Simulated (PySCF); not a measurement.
# C3H6O2Si: NMR shifts at several levels of theory

How much do the NMR shifts of C3H6O2Si (`CC1=CO[Si@H]1O`) depend on the level of theory, and what does each level cost?

Programs: PySCF 2.14.0, with density-fitted response routines of our own. Each step states its level of theory. These are calculated values for one molecule in the gas phase, unless marked as measured. Atoms count from 0, in the outputs and in this text.

### Step 1. The molecule as given

12 atoms, charge 0, multiplicity 1; geometry from: GFN2-xTB. The atoms were then displaced at random by about 0.01 Å, so the start is not that level's minimum.

Bonds of the start (Å): C0–C1 1.49, C1–C2 1.33, C2–O3 1.34, O3–Si4 1.71, Si4–O5 1.62, Si4–C1 1.90, C0–H6 1.08, C0–H7 1.08, C0–H8 1.12, C2–H9 1.10, Si4–H10 1.43, O5–H11 0.96.

### Step 2. Geometry optimisation at PBE0-D3(BJ)/def2-SVP

What the job is given:

```
{"job": {"xc": "PBE0", "basis": "def2-SVP", "d3": "d3bj", "grid": 1, "shake": 0.01, "kind": "geom"}, "charge": 0, "multiplicity": 1}
C      1.550640     0.796980    -0.657410
C      0.458180     0.062010     0.043790
C      0.440990    -0.534010     1.229320
O     -0.748570    -1.140600     1.384880
Si    -1.264850    -0.704450    -0.189200
O     -2.651060     0.137890    -0.227550
H      2.383760     0.997340     0.003050
H      1.894990     0.266880    -1.533270
H      1.150580     1.785580    -0.998020
H      1.156600    -0.624070     2.061450
H     -1.463610    -1.821380    -1.057870
H     -2.867960     0.749580     0.475930
```

The run is started by

```sh
OMP_NUM_THREADS=1 python probes_run.py task.json out
```

The driver reads the jobs from task.json and runs them one after another.

The log of the run:

```text
step   0  E = -557.18925874  max force = 0.036350
step   1  E = -557.19818743  max force = 0.009334
step   2  E = -557.19841296  max force = 0.004805
step   3  E = -557.19849495  max force = 0.001880
step   4  E = -557.19853445  max force = 0.001004
step   5  E = -557.19857170  max force = 0.001196
step   6  E = -557.19858874  max force = 0.001033
step   7  E = -557.19860225  max force = 0.000979
step   8  E = -557.19860981  max force = 0.000538
step   9  E = -557.19861323  max force = 0.000403
optimisation converged
```

Run time: 74 s. Hardware: 1 thread of Arm Neoverse N1, shared host; peak memory 0.51 GiB.

Along the way:

| step | energy from step 0 (eV) | largest force component (eV/Å) |
| --- | --- | --- |
| 0 | 0.0000 | 1.8692 |
| 1 | -0.2430 | 0.4800 |
| 2 | -0.2491 | 0.2471 |
| 3 | -0.2513 | 0.0967 |
| 4 | -0.2524 | 0.0516 |
| 5 | -0.2534 | 0.0615 |
| 6 | -0.2539 | 0.0531 |
| 7 | -0.2542 | 0.0503 |
| 8 | -0.2545 | 0.0277 |
| 9 | -0.2545 | 0.0207 |

Close pairs (by a distance rule), those that changed most:

| bond | before (Å) | after (Å) | change (Å) |
| --- | --- | --- | --- |
| C1–Si4 | 1.900 | 1.848 | -0.052 |
| Si4–H10 | 1.429 | 1.480 | +0.051 |
| C2–O3 | 1.344 | 1.377 | +0.032 |
| C1–C2 | 1.327 | 1.353 | +0.026 |
| Si4–O5 | 1.623 | 1.648 | +0.026 |
| O3–Si4 | 1.713 | 1.738 | +0.025 |
| C0–H7 | 1.080 | 1.103 | +0.022 |
| C0–H6 | 1.082 | 1.102 | +0.020 |

The end geometry stands in the next job.

| at the end point | value |
| --- | --- |
| point group (found at 0.08 Å tolerance) | C1 |
| rotational constants (GHz, main isotopes) | 4.810, 2.452, 1.812 |
| dipole moment (D) | 2.15 |

### Step 3. NMR shieldings: PBE0/6-31G*

What the job is given:

```
{"job": {"kind": "nmr", "xc": "PBE0", "basis": "6-31G*", "pop": true}, "charge": 0, "multiplicity": 1}
C      1.372105     0.833882    -0.667572
C      0.342783     0.033263     0.043798
C      0.392085    -0.628066     1.222872
O     -0.792166    -1.273616     1.498804
Si    -1.336824    -0.730114    -0.059816
O     -2.732521     0.146217    -0.032150
H      2.293619     0.927733    -0.071349
H      1.648140     0.378345    -1.632873
H      1.016019     1.852863    -0.891779
H      1.202860    -0.742087     1.955070
H     -1.612627    -1.857794    -0.977603
H     -2.722664     0.958469     0.483709
```

Level: GIAO PBE0/6-31G* NMR shielding, non-relativistic, gas phase.

The log of the run:

```text
coarse grid: 10776 points
cycle   1  E = -557.3575420954  dE =  9.309e-01  |g| = 8.939e-01  |ddm| = 3.279e+00
cycle   2  E = -557.1681586534  dE =  1.894e-01  |g| = 1.339e+00  |ddm| = 1.667e+00
cycle   3  E = -557.5096424122  dE = -3.415e-01  |g| = 1.533e-01  |ddm| = 1.101e+00
cycle   4  E = -557.5144845972  dE = -4.842e-03  |g| = 6.546e-02  |ddm| = 2.062e-01
cycle   5  E = -557.5154236825  dE = -9.391e-04  |g| = 2.573e-02  |ddm| = 7.643e-02
cycle   6  E = -557.5155827805  dE = -1.591e-04  |g| = 3.938e-03  |ddm| = 2.596e-02
cycle   7  E = -557.5155860815  dE = -3.301e-06  |g| = 1.202e-03  |ddm| = 4.259e-03
final grid: 100200 points
cycle   8  E = -557.4541072107  dE = -1.037e-05  |g| = 8.694e-03  |ddm| = 1.584e-02
cycle   9  E = -557.4540788893  dE =  2.832e-05  |g| = 1.442e-02  |ddm| = 1.919e-02
cycle  10  E = -557.4541235512  dE = -4.466e-05  |g| = 1.756e-03  |ddm| = 1.285e-02
cycle  11  E = -557.4541242732  dE = -7.220e-07  |g| = 2.751e-04  |ddm| = 1.653e-03
cycle  12  E = -557.4541242880  dE = -1.481e-08  |g| = 9.765e-05  |ddm| = 2.943e-04
cycle  13  E = -557.4541242902  dE = -2.221e-09  |g| = 1.689e-05  |ddm| = 9.875e-05
cycle  14  E = -557.4541242903  dE = -6.753e-11  |g| = 4.826e-06  |ddm| = 2.311e-05
converged SCF energy = -557.4541242903

GIAO shielding tensors (ppm)
atom      isotropic    diamagn.    paramagn.     s11        s22        s33       span
  0 C      182.487     250.188     -67.701    172.168    180.729    194.563     22.395
  1 C       89.434     251.245    -161.810     13.947     99.767    154.588    140.641
  2 C       38.195     258.092    -219.897    -67.200     73.464    108.320    175.520
  3 O      196.143     397.769    -201.627    131.389    192.581    264.458    133.069
  4 Si     411.306     881.091    -469.785    393.903    403.577    436.436     42.533
  5 O      263.621     390.375    -126.754    225.910    269.899    295.054     69.144
  6 H       30.544      29.640       0.904     26.864     29.276     35.492      8.628
  7 H       30.560      29.424       1.136     26.296     28.848     36.537     10.241
  8 H       30.594      29.768       0.827     26.280     29.254     36.249      9.969
  9 H       24.676      29.651      -4.975     23.117     23.617     27.294      4.177
 10 H       26.448      29.254      -2.806     23.301     24.086     31.955      8.654
 11 H       29.570      28.900       0.671     22.955     25.739     40.017     17.061
```

It took 13 s on 1 thread of Arm Neoverse N1, shared host; peak memory 0.57 GiB.

The references, computed at this level on geometries of the same kind, shield at (ppm): 1H TMS 31.96, 13C TMS 194.1, 29Si TMS 418.1, 17O H2O 324.2. Their shielding less the atom's gives the shift. The references are single molecules in the gas phase, so shifts against H2O, NH3, PH3, H3PO4 or CFCl3 are not on the usual liquid scales and can be off by tens of ppm. Atoms listed in one row are averaged.

| atoms | environment | σ (ppm) | δ (ppm) |
| --- | --- | --- | --- |
| C2 |  | 38.2 | 155.9 |
| C1 | β carbon of an enol-ether or enamine type C=C | 89.4 | 104.7 |
| C0 | allylic methyl carbon | 182.5 | 11.7 |
| H9 |  | 24.68 | 7.29 |
| H10 |  | 26.45 | 5.52 |
| H11 | hydrogen on an oxygen bonded to Si | 29.57 | 2.39 |
| H6, H7, H8 | hydrogen on an allylic methyl carbon | 30.57 | 1.40 |
| O3 | oxygen bonded to C, Si, in a 4-membered ring | 196.1 | 128.0 |
| O5 | oxygen bonded to Si, H | 263.6 | 60.6 |
| Si4 |  | 411.3 | 6.8 |

The run also stored atomic charges by several schemes (e):

| atoms | Mulliken | IAO | Hirshfeld | ESP fit |
| --- | --- | --- | --- | --- |
| C0 | -0.59 | -0.41 | -0.10 | -0.44 |
| C1 | -0.15 | -0.40 | -0.15 | -0.23 |
| C2 | 0.08 | 0.08 | 0.04 | 0.01 |
| O3 | -0.57 | -0.63 | -0.25 | -0.42 |
| Si4 | 0.84 | 1.29 | 0.43 | 0.81 |
| O5 | -0.71 | -0.75 | -0.29 | -0.67 |

Mayer bond orders: C0–C1 0.98, C1–C2 1.71, C2–O3 0.95, O3–Si4 0.83, Si4–O5 1.11, Si4–C1 0.94.

Ring of atoms C1, C2, O3, Si4: NICS(0) -4.3, NICS(1) -1.3, NICS(1)zz 3.8 ppm (means of both faces).

### Step 4. Shielding tensors: PBE0/6-311+G(2d,p)

Same as in step 3 but for these lines:

```diff
@@ -1,2 +1,2 @@
-{"job": {"kind": "nmr", "xc": "PBE0", "basis": "6-31G*", "pop": true}, "charge": 0, "multiplicity": 1}
+{"job": {"kind": "nmr", "xc": "PBE0", "basis": "6-311+G(2d,p)", "pop": true}, "charge": 0, "multiplicity": 1}
 C      1.372105     0.833882    -0.667572
```

Method: GIAO PBE0/6-311+G(2d,p) NMR shielding, non-relativistic, gas phase.

The log of the run:

```text
coarse grid: 10776 points
cycle   1  E = -557.4130761560  dE =  9.136e-01  |g| = 9.396e-01  |ddm| = 3.464e+00
cycle   2  E = -557.1706543240  dE =  2.424e-01  |g| = 1.485e+00  |ddm| = 3.110e+00
cycle   3  E = -557.5676012140  dE = -3.969e-01  |g| = 1.657e-01  |ddm| = 2.223e+00
cycle   4  E = -557.5723818255  dE = -4.781e-03  |g| = 8.236e-02  |ddm| = 3.082e-01
cycle   5  E = -557.5738784468  dE = -1.497e-03  |g| = 2.753e-02  |ddm| = 1.072e-01
cycle   6  E = -557.5740449160  dE = -1.665e-04  |g| = 5.575e-03  |ddm| = 2.806e-02
cycle   7  E = -557.5740512198  dE = -6.304e-06  |g| = 1.434e-03  |ddm| = 7.508e-03
final grid: 100200 points
cycle   8  E = -557.5813697773  dE = -3.837e-05  |g| = 1.049e-02  |ddm| = 5.831e-02
cycle   9  E = -557.5813296196  dE =  4.016e-05  |g| = 1.754e-02  |ddm| = 3.093e-02
cycle  10  E = -557.5813890117  dE = -5.939e-05  |g| = 1.996e-03  |ddm| = 2.240e-02
cycle  11  E = -557.5813898339  dE = -8.221e-07  |g| = 5.653e-04  |ddm| = 2.375e-03
cycle  12  E = -557.5813898926  dE = -5.874e-08  |g| = 1.850e-04  |ddm| = 5.686e-04
cycle  13  E = -557.5813899001  dE = -7.515e-09  |g| = 2.617e-05  |ddm| = 1.819e-04
cycle  14  E = -557.5813899003  dE = -1.430e-10  |g| = 8.718e-06  |ddm| = 3.866e-05
converged SCF energy = -557.5813899003

GIAO shielding tensors (ppm)
atom      isotropic    diamagn.    paramagn.     s11        s22        s33       span
  0 C      176.055     248.889     -72.834    164.717    174.157    189.291     24.574
  1 C       70.578     242.419    -171.841    -14.778     79.737    146.775    161.553
  2 C       19.876     260.128    -240.251    -96.587     58.355     97.862    194.449
  3 O      179.335     374.332    -194.997    116.451    170.126    251.427    134.976
  4 Si     353.232     876.671    -523.440    335.464    345.298    378.933     43.469
  5 O      258.028     382.549    -124.521    218.229    263.686    292.168     73.939
  6 H       29.842      31.656      -1.814     26.105     28.504     34.916      8.812
  7 H       29.901      30.895      -0.994     25.561     28.042     36.100     10.539
  8 H       29.916      31.108      -1.193     25.607     28.433     35.707     10.101
  9 H       23.947      31.146      -7.199     22.109     23.044     26.689      4.580
 10 H       26.093      28.858      -2.765     22.667     24.110     31.503      8.836
 11 H       29.782      30.605      -0.823     23.281     25.515     40.550     17.269
```

Wall time 34 s (1 thread of Arm Neoverse N1, shared host); peak memory 0.98 GiB.

Key values: δ C2 166.6, C1 115.9, C0 10.4, O3 147.2, H9 7.56, H10 5.42 ppm.

### Step 5. NMR shieldings: PBE0/def2-SVP

Same as in step 4 but for these lines:

```diff
@@ -1,2 +1,2 @@
-{"job": {"kind": "nmr", "xc": "PBE0", "basis": "6-311+G(2d,p)", "pop": true}, "charge": 0, "multiplicity": 1}
+{"job": {"kind": "nmr", "xc": "PBE0", "basis": "def2-SVP", "pop": true}, "charge": 0, "multiplicity": 1}
 C      1.372105     0.833882    -0.667572
```

Method: GIAO PBE0/def2-SVP NMR shielding, non-relativistic, gas phase.

The log of the run:

```text
coarse grid: 10776 points
cycle   1  E = -556.9512419065  dE =  8.849e-01  |g| = 8.903e-01  |ddm| = 3.634e+00
cycle   2  E = -556.7550768291  dE =  1.962e-01  |g| = 1.348e+00  |ddm| = 1.901e+00
cycle   3  E = -557.1005829055  dE = -3.455e-01  |g| = 1.517e-01  |ddm| = 1.270e+00
cycle   4  E = -557.1051275552  dE = -4.545e-03  |g| = 7.058e-02  |ddm| = 2.156e-01
cycle   5  E = -557.1062555279  dE = -1.128e-03  |g| = 2.461e-02  |ddm| = 8.489e-02
cycle   6  E = -557.1064012195  dE = -1.457e-04  |g| = 4.057e-03  |ddm| = 2.743e-02
cycle   7  E = -557.1064047388  dE = -3.519e-06  |g| = 1.168e-03  |ddm| = 4.711e-03
final grid: 100200 points
cycle   8  E = -557.1903871512  dE = -1.259e-05  |g| = 9.340e-03  |ddm| = 1.995e-02
cycle   9  E = -557.1903531767  dE =  3.397e-05  |g| = 1.575e-02  |ddm| = 2.140e-02
cycle  10  E = -557.1904051576  dE = -5.198e-05  |g| = 1.759e-03  |ddm| = 1.463e-02
cycle  11  E = -557.1904058876  dE = -7.300e-07  |g| = 2.784e-04  |ddm| = 1.803e-03
cycle  12  E = -557.1904059029  dE = -1.524e-08  |g| = 9.430e-05  |ddm| = 3.248e-04
cycle  13  E = -557.1904059049  dE = -2.088e-09  |g| = 1.647e-05  |ddm| = 1.005e-04
cycle  14  E = -557.1904059050  dE = -6.503e-11  |g| = 5.071e-06  |ddm| = 2.569e-05
converged SCF energy = -557.1904059050

GIAO shielding tensors (ppm)
atom      isotropic    diamagn.    paramagn.     s11        s22        s33       span
  0 C      183.437     245.549     -62.112    173.182    182.154    194.976     21.794
  1 C       84.109     258.067    -173.958      3.161     91.209    157.956    154.795
  2 C       33.331     255.451    -222.120    -76.068     68.088    107.972    184.040
  3 O      193.551     398.335    -204.783    125.207    183.256    272.191    146.983
  4 Si     423.509     882.466    -458.958    408.807    415.292    446.426     37.619
  5 O      274.432     386.152    -111.721    237.940    278.745    306.610     68.670
  6 H       29.932      29.285       0.648     26.180     28.360     35.257      9.077
  7 H       29.962      29.163       0.799     25.441     28.110     36.335     10.894
  8 H       29.997      29.706       0.292     25.499     28.453     36.040     10.541
  9 H       24.180      31.684      -7.504     22.425     23.155     26.960      4.535
 10 H       26.338      29.391      -3.053     23.043     24.079     31.890      8.846
 11 H       29.153      31.778      -2.625     22.207     24.868     40.384     18.178
```

Wall time 15 s (1 thread of Arm Neoverse N1, shared host); peak memory 0.63 GiB.

Key values: δ C2 160.4, C1 109.6, C0 10.3, O3 149.5, H9 7.16, H10 5.00 ppm.

### Step 6. Nuclear shieldings: PBE0/def2-TZVP

Same as in step 5 but for these lines:

```diff
@@ -1,2 +1,2 @@
-{"job": {"kind": "nmr", "xc": "PBE0", "basis": "def2-SVP", "pop": true}, "charge": 0, "multiplicity": 1}
+{"job": {"kind": "nmr", "xc": "PBE0", "basis": "def2-TZVP", "pop": true}, "charge": 0, "multiplicity": 1}
 C      1.372105     0.833882    -0.667572
```

Method: GIAO PBE0/def2-TZVP NMR shielding, non-relativistic, gas phase.

The log of the run:

```text
coarse grid: 10776 points
cycle   1  E = -557.4571282210  dE =  9.049e-01  |g| = 9.427e-01  |ddm| = 2.741e+00
cycle   2  E = -557.2250387196  dE =  2.321e-01  |g| = 1.475e+00  |ddm| = 1.695e+00
cycle   3  E = -557.6126835287  dE = -3.876e-01  |g| = 1.635e-01  |ddm| = 1.198e+00
cycle   4  E = -557.6173802580  dE = -4.697e-03  |g| = 8.109e-02  |ddm| = 1.696e-01
cycle   5  E = -557.6188170065  dE = -1.437e-03  |g| = 2.758e-02  |ddm| = 6.861e-02
cycle   6  E = -557.6189854360  dE = -1.684e-04  |g| = 5.168e-03  |ddm| = 2.238e-02
cycle   7  E = -557.6189909450  dE = -5.509e-06  |g| = 1.310e-03  |ddm| = 4.650e-03
final grid: 100200 points
cycle   8  E = -557.6110058317  dE = -3.919e-05  |g| = 9.786e-03  |ddm| = 4.711e-02
cycle   9  E = -557.6109710937  dE =  3.474e-05  |g| = 1.636e-02  |ddm| = 1.514e-02
cycle  10  E = -557.6110233171  dE = -5.222e-05  |g| = 1.915e-03  |ddm| = 1.077e-02
cycle  11  E = -557.6110240829  dE = -7.658e-07  |g| = 4.705e-04  |ddm| = 1.560e-03
cycle  12  E = -557.6110241233  dE = -4.042e-08  |g| = 1.677e-04  |ddm| = 3.828e-04
cycle  13  E = -557.6110241294  dE = -6.128e-09  |g| = 2.651e-05  |ddm| = 1.216e-04
cycle  14  E = -557.6110241296  dE = -1.558e-10  |g| = 7.452e-06  |ddm| = 2.759e-05
converged SCF energy = -557.6110241296

GIAO shielding tensors (ppm)
atom      isotropic    diamagn.    paramagn.     s11        s22        s33       span
  0 C      175.432     244.518     -69.086    163.990    173.599    188.708     24.717
  1 C       70.266     255.606    -185.340    -15.945     80.096    146.647    162.592
  2 C       18.205     253.567    -235.362    -99.577     56.648     97.544    197.121
  3 O      175.744     391.758    -216.014    112.612    164.897    249.724    137.112
  4 Si     344.613     876.351    -531.738    324.636    339.769    369.433     44.797
  5 O      257.446     383.181    -125.735    216.094    265.064    291.182     75.088
  6 H       29.779      29.569       0.210     26.064     28.458     34.814      8.750
  7 H       29.874      29.315       0.559     25.562     28.038     36.023     10.460
  8 H       29.899      29.823       0.076     25.604     28.440     35.652     10.048
  9 H       23.910      30.135      -6.225     22.034     23.017     26.679      4.644
 10 H       26.030      28.887      -2.858     22.667     24.121     31.301      8.634
 11 H       29.633      30.253      -0.620     23.248     25.326     40.325     17.077
```

Run time: 41 s. Hardware: 1 thread of Arm Neoverse N1, shared host; peak memory 1 GiB.

In short: δ C2 168.4, C1 116.4, C0 11.2, O3 156.8, H9 7.57, H10 5.45 ppm.

### Step 7. NMR shieldings: PBE0/cc-pVDZ

Same as in step 6 but for these lines:

```diff
@@ -1,2 +1,2 @@
-{"job": {"kind": "nmr", "xc": "PBE0", "basis": "def2-TZVP", "pop": true}, "charge": 0, "multiplicity": 1}
+{"job": {"kind": "nmr", "xc": "PBE0", "basis": "cc-pVDZ", "pop": true}, "charge": 0, "multiplicity": 1}
 C      1.372105     0.833882    -0.667572
```

With the program's defaults for keys left out, this is: GIAO PBE0/cc-pVDZ NMR shielding, non-relativistic, gas phase.

The log of the run:

```text
coarse grid: 10776 points
cycle   1  E = -557.3214764656  dE =  9.711e-01  |g| = 8.981e-01  |ddm| = 6.479e+00
cycle   2  E = -557.1198683075  dE =  2.016e-01  |g| = 1.365e+00  |ddm| = 3.052e+00
cycle   3  E = -557.4727073555  dE = -3.528e-01  |g| = 1.569e-01  |ddm| = 1.828e+00
cycle   4  E = -557.4777023071  dE = -4.995e-03  |g| = 7.018e-02  |ddm| = 3.197e-01
cycle   5  E = -557.4788021219  dE = -1.100e-03  |g| = 2.561e-02  |ddm| = 1.208e-01
cycle   6  E = -557.4789594069  dE = -1.573e-04  |g| = 4.145e-03  |ddm| = 4.331e-02
cycle   7  E = -557.4789630562  dE = -3.649e-06  |g| = 1.249e-03  |ddm| = 7.472e-03
final grid: 100200 points
cycle   8  E = -557.4869295963  dE = -1.135e-05  |g| = 8.716e-03  |ddm| = 4.220e-02
cycle   9  E = -557.4869005083  dE =  2.909e-05  |g| = 1.454e-02  |ddm| = 3.170e-02
cycle  10  E = -557.4869459680  dE = -4.546e-05  |g| = 1.818e-03  |ddm| = 1.999e-02
cycle  11  E = -557.4869467372  dE = -7.692e-07  |g| = 3.060e-04  |ddm| = 2.868e-03
cycle  12  E = -557.4869467562  dE = -1.893e-08  |g| = 9.432e-05  |ddm| = 5.407e-04
cycle  13  E = -557.4869467582  dE = -2.030e-09  |g| = 2.061e-05  |ddm| = 1.609e-04
cycle  14  E = -557.4869467583  dE = -1.010e-10  |g| = 5.101e-06  |ddm| = 5.284e-05
converged SCF energy = -557.4869467583

GIAO shielding tensors (ppm)
atom      isotropic    diamagn.    paramagn.     s11        s22        s33       span
  0 C      184.818     248.138     -63.321    174.654    182.270    197.529     22.875
  1 C       85.027     252.815    -167.789      5.393     94.397    155.290    149.897
  2 C       36.348     255.767    -219.419    -71.492     70.989    109.545    181.037
  3 O      194.505     397.688    -203.183    126.685    188.639    268.192    141.507
  4 Si     425.855     884.628    -458.773    408.758    420.212    448.593     39.835
  5 O      274.517     384.543    -110.026    237.711    278.572    307.268     69.557
  6 H       29.846      29.483       0.362     26.173     28.429     34.936      8.763
  7 H       29.867      29.380       0.488     25.515     28.023     36.065     10.550
  8 H       29.892      29.925      -0.033     25.571     28.315     35.790     10.220
  9 H       23.998      31.514      -7.516     22.253     22.898     26.843      4.590
 10 H       26.271      29.856      -3.585     22.697     24.039     32.078      9.381
 11 H       29.337      31.808      -2.471     22.506     25.074     40.432     17.926
```

It took 16 s on 1 thread of Arm Neoverse N1, shared host; peak memory 0.66 GiB.

Key values: δ C2 160.4, C1 111.7, C0 11.9, O3 148.8, H9 7.29, H10 5.02 ppm.

(Part 1 of 2 ends here.)
